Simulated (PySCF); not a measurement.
# C6H6N6Ti (+2): ligand-field states, part 2 of 2

PySCF 2.14.0. Atoms count from 0.

## Step 5: Ligand-field states: state-averaged CASSCF (axial bond length × 1.05)

What the job is given:

```
{"job": {"kind": "lf", "basis": {"metal": "x2c-TZVPall", "ligand": "x2c-SVPall"}, "nevpt": true, "reuse": true}, "charge": 2, "metal": "Ti", "open_shell": "d2"}
Ti     0.000000     0.000000     0.000000
N      0.000000     0.000000     2.394000
C      0.000000     0.000000     3.544000
H      0.000000     0.000000     4.624000
N      0.000000     0.000000    -2.394000
C      0.000000     0.000000    -3.544000
H      0.000000     0.000000    -4.624000
N      2.280000     0.000000     0.000000
C      3.430000     0.000000     0.000000
H      4.510000     0.000000     0.000000
N     -2.280000     0.000000     0.000000
C     -3.430000     0.000000     0.000000
H     -4.510000     0.000000     0.000000
N      0.000000     2.280000     0.000000
C      0.000000     3.430000     0.000000
H      0.000000     4.510000     0.000000
N     -0.000000    -2.280000     0.000000
C     -0.000000    -3.430000     0.000000
H     -0.000000    -4.510000     0.000000
```

With the program's defaults for keys left out, this is: state-averaged CASSCF of the metal d shell, SC-NEVPT2 on the averaged canonical orbitals, state-interaction spin-orbit coupling.

The log of the run:

```text
basis functions 246, electrons 104, active (2e, 5o)
start from the orbitals of the previous structure
stage 1: DIIS on the effective Fock matrix, level shift 0.30
cycle   1  E = -1407.3801399299  dE = -1.407e+03  max|g| = 3.234e+00
cycle   2  E = -1409.4236025098  dE = -2.043e+00  max|g| = 5.356e-01
cycle   3  E = -1409.5178475750  dE = -9.425e-02  max|g| = 1.121e-01
cycle   4  E = -1409.5270608681  dE = -9.213e-03  max|g| = 3.574e-02
cycle   5  E = -1409.5286303149  dE = -1.569e-03  max|g| = 1.594e-02
cycle   6  E = -1409.5289557866  dE = -3.255e-04  max|g| = 7.804e-03
cycle   7  E = -1409.5290395852  dE = -8.380e-05  max|g| = 3.575e-03
cycle   8  E = -1409.5290621459  dE = -2.256e-05  max|g| = 1.561e-03
cycle   9  E = -1409.5290674435  dE = -5.298e-06  max|g| = 6.579e-04
cycle  10  E = -1409.5290686505  dE = -1.207e-06  max|g| = 2.575e-04
cycle  11  E = -1409.5290688716  dE = -2.211e-07  max|g| = 1.033e-04
cycle  12  E = -1409.5290689039  dE = -3.230e-08  max|g| = 6.316e-05
cycle  13  E = -1409.5290689094  dE = -5.532e-09  max|g| = 3.698e-05
cycle  14  E = -1409.5290689122  dE = -2.822e-09  max|g| = 2.311e-05
cycle  15  E = -1409.5290689134  dE = -1.188e-09  max|g| = 1.358e-05
cycle  16  E = -1409.5290689138  dE = -3.986e-10  max|g| = 8.302e-06
converged average energy = -1409.5290689138

 mult deg   label        CASSCF/cm-1   NEVPT2/cm-1
   3   2   3Eg                 0.0           0.0
   3   1   3A2g               14.3         143.9
   1   1   1B2g            10750.8        9140.8
   1   2   1Eg             10973.5        9142.8
   1   1   1A1g            11260.4        9301.6
   1   1   1B1g            11175.5        9459.2
   3   1   3B2g             8936.3       11018.3
   3   2   3Eg             10557.1       12862.8
   1   1   1A1g            22241.0       19719.2
   3   2   3Eg             20702.5       20375.0
   3   1   3A2g            22341.5       21973.0
   1   1   1B2g            22194.8       22067.4
   1   2   1Eg             23580.4       23583.9
   3   1   3B1g            22011.5       25936.3
   1   2   1Eg             26000.9       26089.6
   1   1   1A2g            27295.5       27251.0
   1   1   1A1g            36017.4       37383.3
   1   1   1B1g            36138.7       37779.0
   1   1   1A1g            54819.2       50985.5

spin-orbit levels / cm-1
      0.00  x1  3Eg 1.00
      2.49  x1  3Eg 1.00
     39.46  x2  3Eg 0.83 3A2g 0.17
     63.09  x1  3Eg 0.65 3A2g 0.35
    147.96  x1  3Eg 1.00
    254.64  x2  3A2g 0.83 3Eg 0.17
    301.72  x1  3A2g 0.65 3Eg 0.35
   9210.20  x1  1B2g 1.00
   9210.71  x2  1Eg 1.00
   9377.78  x1  1A1g 1.00
   9535.24  x1  1B1g 1.00
  11096.22  x1  3B2g 1.00
  11100.97  x2  3B2g 1.00
  12913.77  x1  3Eg 1.00
  12918.29  x1  3Eg 1.00
  12942.27  x2  3Eg 1.00
  12967.73  x1  3Eg 1.00
  12969.12  x1  3Eg 1.00
  19783.64  x1  1A1g 0.98
  20406.99  x1  3Eg 1.00
  20414.30  x1  3Eg 0.98
  20450.30  x2  3Eg 1.00
  20495.36  x1  3Eg 1.00
  20498.81  x1  3Eg 1.00
  22050.93  x2  3A2g 1.00
  22055.35  x1  3A2g 1.00
  22144.47  x1  1B2g 1.00
  23658.85  x2  1Eg 1.00
  26003.12  x2  3B1g 0.91 1Eg 0.09
  26019.06  x1  3B1g 1.00
```

Run time: 20 s. Hardware: 1 thread of Intel Xeon 6975P-C, shared host; peak memory 0.68 GiB.

Key values:

| quantity | value |
| --- | --- |
| spin-orbit constant ζ | 117 cm⁻¹ |

Powder susceptibility:

| T (K) | χT (cm³ K/mol) | μ(eff) |
| --- | --- | --- |
| 2 | 0.076 | 0.78 |
| 20 | 0.262 | 1.45 |
| 100 | 0.688 | 2.35 |
| 300 | 1.110 | 2.98 |

## Step 6: Ligand-field states: state-averaged CASSCF (axial bond length × 1.1)

The job, as its differences from that of step 5:

```diff
@@ -2,8 +2,8 @@
 Ti     0.000000     0.000000     0.000000
-N      0.000000     0.000000     2.394000
-C      0.000000     0.000000     3.544000
-H      0.000000     0.000000     4.624000
-N      0.000000     0.000000    -2.394000
-C      0.000000     0.000000    -3.544000
-H      0.000000     0.000000    -4.624000
+N      0.000000     0.000000     2.508000
+C      0.000000     0.000000     3.658000
+H      0.000000     0.000000     4.738000
+N      0.000000     0.000000    -2.508000
+C      0.000000     0.000000    -3.658000
+H      0.000000     0.000000    -4.738000
 N      2.280000     0.000000     0.000000
```

Level: state-averaged CASSCF of the metal d shell, SC-NEVPT2 on the averaged canonical orbitals, state-interaction spin-orbit coupling.

The log of the run:

```text
basis functions 246, electrons 104, active (2e, 5o)
start from the orbitals of the previous structure
stage 1: DIIS on the effective Fock matrix, level shift 0.30
cycle   1  E = -1409.2271220320  dE = -1.409e+03  max|g| = 1.375e+00
cycle   2  E = -1409.5128495450  dE = -2.857e-01  max|g| = 1.865e-01
cycle   3  E = -1409.5275259663  dE = -1.468e-02  max|g| = 4.714e-02
cycle   4  E = -1409.5291744246  dE = -1.648e-03  max|g| = 1.588e-02
cycle   5  E = -1409.5294016443  dE = -2.272e-04  max|g| = 6.742e-03
cycle   6  E = -1409.5294535630  dE = -5.192e-05  max|g| = 2.996e-03
cycle   7  E = -1409.5294649098  dE = -1.135e-05  max|g| = 1.300e-03
cycle   8  E = -1409.5294674527  dE = -2.543e-06  max|g| = 5.623e-04
cycle   9  E = -1409.5294680343  dE = -5.816e-07  max|g| = 2.291e-04
cycle  10  E = -1409.5294681528  dE = -1.185e-07  max|g| = 8.886e-05
cycle  11  E = -1409.5294681758  dE = -2.300e-08  max|g| = 5.322e-05
cycle  12  E = -1409.5294681799  dE = -4.051e-09  max|g| = 3.130e-05
cycle  13  E = -1409.5294681812  dE = -1.327e-09  max|g| = 1.860e-05
cycle  14  E = -1409.5294681818  dE = -6.064e-10  max|g| = 1.056e-05
cycle  15  E = -1409.5294681821  dE = -2.856e-10  max|g| = 6.141e-06
converged average energy = -1409.5294681821

 mult deg   label        CASSCF/cm-1   NEVPT2/cm-1
   3   2   3Eg                 0.0           0.0
   3   1   3A2g               10.9         207.7
   3   1   3B2g             7106.8        8743.6
   1   1   1B2g            10672.2        9166.4
   1   2   1Eg             11200.1        9324.5
   1   1   1A1g            11520.6        9487.1
   1   1   1B1g            11271.6        9636.9
   3   2   3Eg              9860.3       11832.8
   3   2   3Eg             19672.8       19189.9
   1   1   1A1g            21923.7       19721.1
   1   1   1B2g            20463.9       19944.8
   1   2   1Eg             22145.8       21813.4
   3   1   3A2g            22601.9       22017.9
   3   1   3B1g            20003.2       23479.4
   1   2   1Eg             25828.9       25808.9
   1   1   1A2g            27579.5       27312.7
   1   1   1A1g            33646.4       34079.8
   1   1   1B1g            34047.7       35292.8
   1   1   1A1g            53820.1       49783.1

spin-orbit levels / cm-1
      0.00  x1  3Eg 1.00
      3.21  x1  3Eg 1.00
     41.87  x2  3Eg 0.89 3A2g 0.11
     70.66  x1  3Eg 0.75 3A2g 0.25
    140.83  x1  3Eg 1.00
    309.38  x2  3A2g 0.89 3Eg 0.11
    347.57  x1  3A2g 0.75 3Eg 0.25
   8798.46  x2  3B2g 0.97 1Eg 0.03
   8819.09  x1  3B2g 1.00
   9228.17  x1  1B2g 1.00
   9413.77  x2  1Eg 0.97 3B2g 0.03
   9559.87  x1  1A1g 1.00
   9709.87  x1  1B1g 1.00
  11880.01  x1  3Eg 1.00
  11889.16  x1  3Eg 1.00
  11909.28  x2  3Eg 1.00
  11934.93  x1  3Eg 1.00
  11936.51  x1  3Eg 1.00
  19211.27  x1  3Eg 0.98
  19223.01  x1  3Eg 1.00
  19262.92  x2  3Eg 1.00
  19299.83  x1  3Eg 0.99
  19306.58  x1  3Eg 1.00
  19802.47  x1  1A1g 0.98
  20021.39  x1  1B2g 0.99
  21880.53  x2  1Eg 0.98
  22096.03  x1  3A2g 1.00
  22096.64  x2  3A2g 0.98
  23557.41  x2  3B1g 1.00
  23559.67  x1  3B1g 1.00
```

Wall time 19 s (1 thread of Intel Xeon 6975P-C, shared host); peak memory 0.67 GiB.

Key values:

| quantity | value |
| --- | --- |
| spin-orbit constant ζ | 117 cm⁻¹ |

Powder susceptibility:

| T (K) | χT (cm³ K/mol) | μ(eff) |
| --- | --- | --- |
| 2 | 0.080 | 0.80 |
| 20 | 0.286 | 1.51 |
| 100 | 0.707 | 2.38 |
| 300 | 1.110 | 2.98 |

## Step 7: Ligand-field states: state-averaged CASSCF (axial bond length × 1.2)

The job, as its differences from that of step 6:

```diff
@@ -2,8 +2,8 @@
 Ti     0.000000     0.000000     0.000000
-N      0.000000     0.000000     2.508000
-C      0.000000     0.000000     3.658000
-H      0.000000     0.000000     4.738000
-N      0.000000     0.000000    -2.508000
-C      0.000000     0.000000    -3.658000
-H      0.000000     0.000000    -4.738000
+N      0.000000     0.000000     2.736000
+C      0.000000     0.000000     3.886000
+H      0.000000     0.000000     4.966000
+N      0.000000     0.000000    -2.736000
+C      0.000000     0.000000    -3.886000
+H      0.000000     0.000000    -4.966000
 N      2.280000     0.000000     0.000000
```

With the program's defaults for keys left out, this is: state-averaged CASSCF of the metal d shell, SC-NEVPT2 on the averaged canonical orbitals, state-interaction spin-orbit coupling.

The log of the run:

```text
basis functions 246, electrons 104, active (2e, 5o)
start from the orbitals of the previous structure
stage 1: DIIS on the effective Fock matrix, level shift 0.30
cycle   1  E = -1408.9915032834  dE = -1.409e+03  max|g| = 1.578e+00
cycle   2  E = -1409.4861093414  dE = -4.946e-01  max|g| = 2.205e-01
cycle   3  E = -1409.5188054090  dE = -3.270e-02  max|g| = 7.228e-02
cycle   4  E = -1409.5233828575  dE = -4.577e-03  max|g| = 2.939e-02
cycle   5  E = -1409.5240997426  dE = -7.169e-04  max|g| = 1.293e-02
cycle   6  E = -1409.5242654067  dE = -1.657e-04  max|g| = 5.862e-03
cycle   7  E = -1409.5242986965  dE = -3.329e-05  max|g| = 2.550e-03
cycle   8  E = -1409.5243063491  dE = -7.653e-06  max|g| = 1.139e-03
cycle   9  E = -1409.5243079981  dE = -1.649e-06  max|g| = 4.614e-04
cycle  10  E = -1409.5243083378  dE = -3.397e-07  max|g| = 1.856e-04
cycle  11  E = -1409.5243084072  dE = -6.943e-08  max|g| = 1.172e-04
cycle  12  E = -1409.5243084220  dE = -1.484e-08  max|g| = 6.736e-05
cycle  13  E = -1409.5243084278  dE = -5.819e-09  max|g| = 4.008e-05
cycle  14  E = -1409.5243084308  dE = -2.967e-09  max|g| = 2.290e-05
cycle  15  E = -1409.5243084321  dE = -1.240e-09  max|g| = 1.259e-05
cycle  16  E = -1409.5243084324  dE = -3.556e-10  max|g| = 7.276e-06
converged average energy = -1409.5243084324

 mult deg   label        CASSCF/cm-1   NEVPT2/cm-1
   3   2   3Eg                 0.0           0.0
   3   1   3A2g              -10.8         231.5
   3   1   3B2g             4539.5        5454.6
   1   1   1B2g            10322.3        8893.0
   1   2   1Eg             11581.6        9631.8
   1   1   1B1g            11332.1        9765.7
   3   2   3Eg              8579.6        9830.8
   1   1   1A1g            12004.2        9870.6
   1   1   1B2g            18126.2       16994.4
   3   2   3Eg             18527.3       17954.2
   1   2   1Eg             19538.1       18652.7
   1   1   1A1g            20555.7       18966.3
   3   1   3B1g            17168.3       19936.9
   3   1   3A2g            23210.7       22344.4
   1   2   1Eg             26039.5       25825.0
   1   1   1A2g            28238.5       27676.5
   1   1   1A1g            30532.5       29126.4
   1   1   1B1g            30996.1       31611.8
   1   1   1A1g            53024.1       48856.3

spin-orbit levels / cm-1
      0.00  x1  3Eg 1.00
      5.27  x1  3Eg 1.00
     31.13  x2  3Eg 0.89 3A2g 0.11
     51.37  x1  3Eg 0.77 3A2g 0.23
    123.04  x1  3Eg 1.00
    327.35  x2  3A2g 0.89 3Eg 0.11
    364.90  x1  3A2g 0.77 3Eg 0.23
   5519.17  x2  3B2g 1.00
   5524.59  x1  3B2g 1.00
   8918.50  x1  1B2g 0.96 3Eg 0.04
   9682.04  x2  1Eg 0.93 3Eg 0.07
   9817.83  x1  1B1g 0.79 3Eg 0.21
   9880.81  x1  3Eg 0.79 1B1g 0.21
   9891.59  x1  3Eg 0.55 1A1g 0.45
   9905.83  x1  3Eg 0.96 1B2g 0.04
   9913.72  x2  3Eg 0.93 1Eg 0.07
   9927.50  x1  3Eg 1.00
   9972.78  x1  1A1g 0.55 3Eg 0.45
  17053.78  x1  1B2g 1.00
  17983.83  x1  3Eg 1.00
  17988.19  x1  3Eg 1.00
  18019.54  x2  3Eg 1.00
  18054.92  x1  3Eg 1.00
  18055.49  x1  3Eg 1.00
  18716.46  x2  1Eg 1.00
  19033.82  x1  1A1g 1.00
  20008.82  x2  3B1g 1.00
  20011.39  x1  3B1g 1.00
  22411.21  x2  3A2g 1.00
  22413.55  x1  3A2g 1.00
```

Wall time 20 s (1 thread of Intel Xeon 6975P-C, shared host); peak memory 0.68 GiB.

In short:

| quantity | value |
| --- | --- |
| spin-orbit constant ζ | 118 cm⁻¹ |

Powder susceptibility:

| T (K) | χT (cm³ K/mol) | μ(eff) |
| --- | --- | --- |
| 2 | 0.084 | 0.82 |
| 20 | 0.344 | 1.66 |
| 100 | 0.722 | 2.40 |
| 300 | 1.116 | 2.99 |

## Step 8: Ligand field across the series

From the NEVPT2 states (cm⁻¹; the spread is that of the fitted one-electron ligand-field levels):

| step | setting | ground state | next state | orbital spread | Racah B | ζ | μ(eff), 300 K |
| --- | --- | --- | --- | --- | --- | --- | --- |
| 2 | as given | 3T1g | 1T2g at 8930 | 14772 | 681 | 116 | 2.98 |
| 3 | axial bond length × 0.9 | 3A2g | 3Eg at 819 | 21838 | 664 | 113 | 2.90 |
| 4 | axial bond length × 0.95 | 3A2g | 3Eg at 287 | 18011 | 675 | 115 | 2.96 |
| 5 | axial bond length × 1.05 | 3Eg | 3A2g at 144 | 14346 | 690 | 117 | 2.98 |
| 6 | axial bond length × 1.1 | 3Eg | 3A2g at 208 | 13957 | 703 | 117 | 2.98 |
| 7 | axial bond length × 1.2 | 3Eg | 3A2g at 232 | 13672 | 733 | 118 | 2.99 |

## Step 9: Outcome

The summary covers parts 1 to 2.

```
                                                                 quantity       value
                    spin-orbit constant ζ (step 2, state-averaged CASSCF)    116 cm⁻¹
        ground multiplicity, μ(eff) at 300 K (step 2, 6 donors at 2.28 Å)  3, 2.98 μB
ground multiplicity, μ(eff) at 300 K (step 3, 6 donors at 2.05 to 2.28 Å)  3, 2.90 μB
ground multiplicity, μ(eff) at 300 K (step 4, 6 donors at 2.17 to 2.28 Å)  3, 2.96 μB
ground multiplicity, μ(eff) at 300 K (step 5, 6 donors at 2.28 to 2.39 Å)  3, 2.98 μB
ground multiplicity, μ(eff) at 300 K (step 6, 6 donors at 2.28 to 2.51 Å)  3, 2.98 μB
ground multiplicity, μ(eff) at 300 K (step 7, 6 donors at 2.28 to 2.74 Å)  3, 2.99 μB
```

In step 2, χT goes from 0.09 at 2 K to 1.11 cm³ K/mol at 300 K, as higher levels fill or mix in. The spread of the ligand-field levels runs from 13672 cm⁻¹ (axial bond length × 1.2) to 21838 cm⁻¹ (axial bond length × 0.9); μ(eff) at 300 K: 2.90 to 2.99 μB.
